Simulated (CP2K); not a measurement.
# GFN1-xTB run of CH2F2OSi (SMILES F[Si]1(F)CO1)

What is the vertical singlet–triplet gap of CH2F2OSi at GFN1-xTB? 

Program for the calculation: CP2K 2026.2.

2 further runs of the same task are left out: 2 set aside as unsound or not needed.

### Step 1. The structure to begin with

CH2F2OSi has 7 atoms, charge 0, and is taken as a singlet. As SMILES, `F[Si]1(F)CO1`. The coordinates come from a GFN2-xTB relaxation.

Bond lengths: F1–Si2 1.583 Å, Si2–F3 1.584 Å, Si2–C4 1.825 Å, Si2–O5 1.616 Å, C4–O5 1.516 Å, C4–H6 1.080 Å, C4–H7 1.080 Å. Some angles: F1–Si2–F3 103.9°, F1–Si2–C4 126.2°, F1–Si2–O5 120.5°, F3–Si2–C4 126.0°, F3–Si2–O5 120.3°, C4–Si2–O5 51.8°, Si2–C4–O5 57.0°, Si2–O5–C4 71.2°, Si2–C4–H6 122.5°, Si2–C4–H7 122.4°.

### Step 2. Energy and gradient at GFN1-xTB

Contents of gas.inp:

```
&GLOBAL
  PROJECT gas
  RUN_TYPE ENERGY_FORCE
  PRINT_LEVEL MEDIUM
&END GLOBAL
&FORCE_EVAL
  METHOD Quickstep
  &DFT
    &QS
      METHOD XTB
      EPS_DEFAULT 1.0E-10
      &XTB
        GFN_TYPE 1
        CHECK_ATOMIC_CHARGES F
      &END XTB
    &END QS
    &POISSON
      PERIODIC NONE
      POISSON_SOLVER ANALYTIC
    &END POISSON
    &SCF
      SCF_GUESS ATOMIC
      EPS_SCF 1.0E-06
      MAX_SCF 80
      ADDED_MOS 8
      &DIAGONALIZATION
        ALGORITHM STANDARD
      &END DIAGONALIZATION
      &MIXING
        METHOD BROYDEN_MIXING
        ALPHA 0.2
        NBUFFER 8
      &END MIXING
    &END SCF
    &PRINT
      &MOMENTS
        PERIODIC F
        REFERENCE COM
        MAX_MOMENT 1
      &END MOMENTS
      &MO ON
        ENERGIES T
        OCCUPATION_NUMBERS T
        NDIGITS 6
        &EACH
          QS_SCF 0
        &END EACH
        ADD_LAST NUMERIC
      &END MO
      &HIRSHFELD OFF
      &END HIRSHFELD
    &END PRINT
  &END DFT
  &SUBSYS
    &CELL
      ABC 11.9 13.9 12.6
      PERIODIC NONE
    &END CELL
    &COORD
      UNIT bohr
      F      1.3635697    -2.4199266     3.0568588
      Si     0.2234979    -1.4781060     0.4560854
      F     -1.0361557    -3.9317642    -0.7069276
      C     -0.5369468     1.7814826    -0.3746382
      O      1.8048585     0.4334843    -1.3259074
      H     -0.0359426     3.3618795     0.8150956
      H     -1.7828999     2.2529504    -1.9205665
    &END COORD
    &TOPOLOGY
      &CENTER_COORDINATES
      &END CENTER_COORDINATES
    &END TOPOLOGY
  &END SUBSYS
  &PRINT
    &FORCES ON
    &END FORCES
  &END PRINT
&END FORCE_EVAL
```

On the command line:

```sh
$ OMP_NUM_THREADS=1 cp2k.psmp gas.inp > gas.out
```

Output:

```text
CP2K| version string:                                       CP2K version 2026.2
[...]
 GLOBAL| Method name                                                        CP2K
[...]
 GLOBAL| Run type                                                   ENERGY_FORCE
[...]
                             - Atoms:                                          7
[...]
                             - Spherical basis functions:                     29
[...]
 Number of electrons:                                                         30
[...]
     1 NoMix/Diag. 0.20E+00    0.0     1.28741952       -19.8282569936 -1.98E+01
[...]
    54 Broy./Diag. 0.20E+00    0.0     0.00000087       -20.1591320356  7.35E-06
  *** SCF run converged in    54 steps ***
[...]
 TB_DIPOLE| Moment [Debye]         -2.11483916       1.52006060       0.74447244
 TB_DIPOLE| Derivative [a.u.]       0.00000000       0.00000000       0.00000000
[...]
 ENERGY| Total FORCE_EVAL ( QS ) energy [hartree]            -20.159132746265236
 FORCES| Atomic forces [hartree/bohr]
 FORCES|   Atom     x               y               z               |f|
 FORCES|      1 -2.45348830E-04  3.79303703E-03 -4.51993810E-03   5.90568932E-03
 FORCES|      2 -8.58343978E-03 -1.13024073E-02  9.57663440E-03   1.71210915E-02
 FORCES|      3  2.44305175E-03  5.65983419E-03 -2.86476888E-04   6.17124735E-03
 FORCES|      4 -1.05471520E-02 -1.16352416E-02  1.13320234E-02   1.93658466E-02
 FORCES|      5  1.68549503E-02  6.37470794E-04 -1.09004293E-02   2.00827059E-02
 FORCES|      6  9.75991044E-04  6.96988462E-03 -1.17810954E-03   7.13581055E-03
 FORCES|      7 -8.98052465E-04  5.87742223E-03 -4.02370406E-03   7.17919109E-03
 FORCES| Sum     2.85145171E-17 -4.33680869E-17 -2.35055031E-16
 FORCES| Total atomic force                                       2.40717129E-16
[...]
```

It took 0.56 s on 1 thread of Arm Neoverse N1, shared host; peak memory 0.15 GiB.

### Step 3. The triplet

Contents of qs.inp:

```
&GLOBAL
  PROJECT_NAME qs
  RUN_TYPE ENERGY_FORCE
  PRINT_LEVEL MEDIUM
&END

&FORCE_EVAL
  METHOD Quickstep
  &DFT
    MULTIPLICITY 3
    UKS T
    # Quickstep
    &QS
      METHOD XTB
      EPS_DEFAULT 1.0E-10
      &XTB
        GFN_TYPE 1
        CHECK_ATOMIC_CHARGES F
      &END
    &END
    &POISSON
      PERIODIC NONE
      POISSON_SOLVER ANALYTIC
    &END
    &SCF
      SCF_GUESS ATOMIC
      EPS_SCF 1.0E-06
      MAX_SCF 40
      &OT
        MINIMIZER DIIS
        PRECONDITIONER FULL_ALL
      &END
      &OUTER_SCF
        EPS_SCF 1.0E-06
        MAX_SCF 5
      &END
    &END
    &PRINT
      &MOMENTS
        PERIODIC F
        REFERENCE COM
        MAX_MOMENT 1
      &END
      &MO_CUBES
        NLUMO 1
        NHOMO -1
        WRITE_CUBE F
      &END
      &HIRSHFELD OFF
      &END
    &END
  &END
  # atoms, cell and kinds
  &SUBSYS
    # box in angstrom
    &CELL
      ABC 11.9 13.9 12.6
      PERIODIC NONE
    &END
    &COORD
      UNIT bohr
      F      1.3635697    -2.4199266     3.0568588
      Si     0.2234979    -1.4781060     0.4560854
      F     -1.0361557    -3.9317642    -0.7069276
      C     -0.5369468     1.7814826    -0.3746382
      O      1.8048585     0.4334843    -1.3259074
      H     -0.0359426     3.3618795     0.8150956
      H     -1.7828999     2.2529504    -1.9205665
    &END
    &TOPOLOGY
      &CENTER_COORDINATES
      &END
    &END
  &END
  &PRINT
    &FORCES ON
    &END
  &END
&END
```

On the command line:

```sh
$ OMP_NUM_THREADS=1 cp2k.psmp -i qs.inp > qs.out 2>&1
```

Output:

```text
CP2K| version string:                                       CP2K version 2026.2
[...]
 GLOBAL| Method name                                                        CP2K
[...]
 GLOBAL| Run type                                                   ENERGY_FORCE
[...]
                             - Atoms:                                          7
[...]
                             - Spherical basis functions:                     29
[...]
 Number of electrons:                                                         16
[...]
     1 OT DIIS     0.15E+00    0.0     0.08756204       -19.6828382600 -1.97E+01
[...]
    20 OT DIIS     0.15E+00    0.0     0.00000078       -19.9535256371 -1.78E-10
  *** SCF run converged in    20 steps ***
[...]
 TB_DIPOLE| Moment [Debye]         -1.94432121       2.47034878       0.25203691
 TB_DIPOLE| Derivative [a.u.]       0.00000000       0.00000000       0.00000000
[...]
 ENERGY| Total FORCE_EVAL ( QS ) energy [hartree]            -19.953525637193113
 FORCES| Atomic forces [hartree/bohr]
 FORCES|   Atom     x               y               z               |f|
 FORCES|      1  3.04301835E-02 -1.37249523E-02  3.34233632E-02   4.72386663E-02
 FORCES|      2 -1.68081111E-02 -8.84038705E-02  4.60446586E-02   1.01083468E-01
 FORCES|      3 -7.90198734E-03 -3.74621785E-02 -2.67055822E-02   4.66802350E-02
 FORCES|      4  4.78411104E-02  1.03501802E-01 -7.25643962E-02   1.35155416E-01
 FORCES|      5 -4.71829082E-02  4.32067654E-02  1.27899628E-02   6.52428889E-02
 FORCES|      6 -1.49158283E-03 -2.52775771E-03  6.10484813E-03   6.77373966E-03
 FORCES|      7 -4.88670440E-03 -4.58980841E-03  9.07145686E-04   6.76528894E-03
 FORCES| Sum    -1.11022302E-16  6.07153217E-18  2.57823277E-16
 FORCES| Total atomic force                                       2.80776881E-16
[...]
```

It took 0.95 s on 1 thread of Arm Neoverse N1, shared host; peak memory 0.15 GiB.

### Step 4. What came out

At GFN1-xTB:

| quantity | value |
| --- | --- |
| singlet: total energy | -20.15913 Eh |
| singlet: dipole moment (from atomic charges alone) | 2.71 D |
| singlet: HOMO energy | -11.83 eV |
| singlet: LUMO energy | -6.58 eV |
| singlet: HOMO–LUMO gap | 5.25 eV |
| singlet: dispersion energy | -4.29 kJ/mol |
| singlet: largest force on an atom | 1.033 eV/Å |
| triplet: total energy | -19.95353 Eh |
| triplet: dipole moment (from atomic charges alone) | 3.15 D |
| triplet: HOMO energy (highest over α and β) | -5.99 eV |
| triplet: dispersion energy | -4.29 kJ/mol |
| triplet: largest force on an atom | 6.950 eV/Å |
| vertical energy of the triplet above the singlet | 5.595 eV |

What this shows: The method runs without spin polarisation, so open shells lack the exchange term that lowers high spin: such gaps come out too high and can have the wrong sign. The largest force (singlet) is 1.03 eV/Å: the shape isn't a stationary point for this species at this level. At this shape the triplet lies 5.59 eV (129 kcal/mol) above the singlet. The dipole (singlet) comes from point charges on the atoms alone, without atomic dipoles, so it is partial. The dipole (triplet) comes from point charges on the atoms alone, without atomic dipoles, so it is partial.
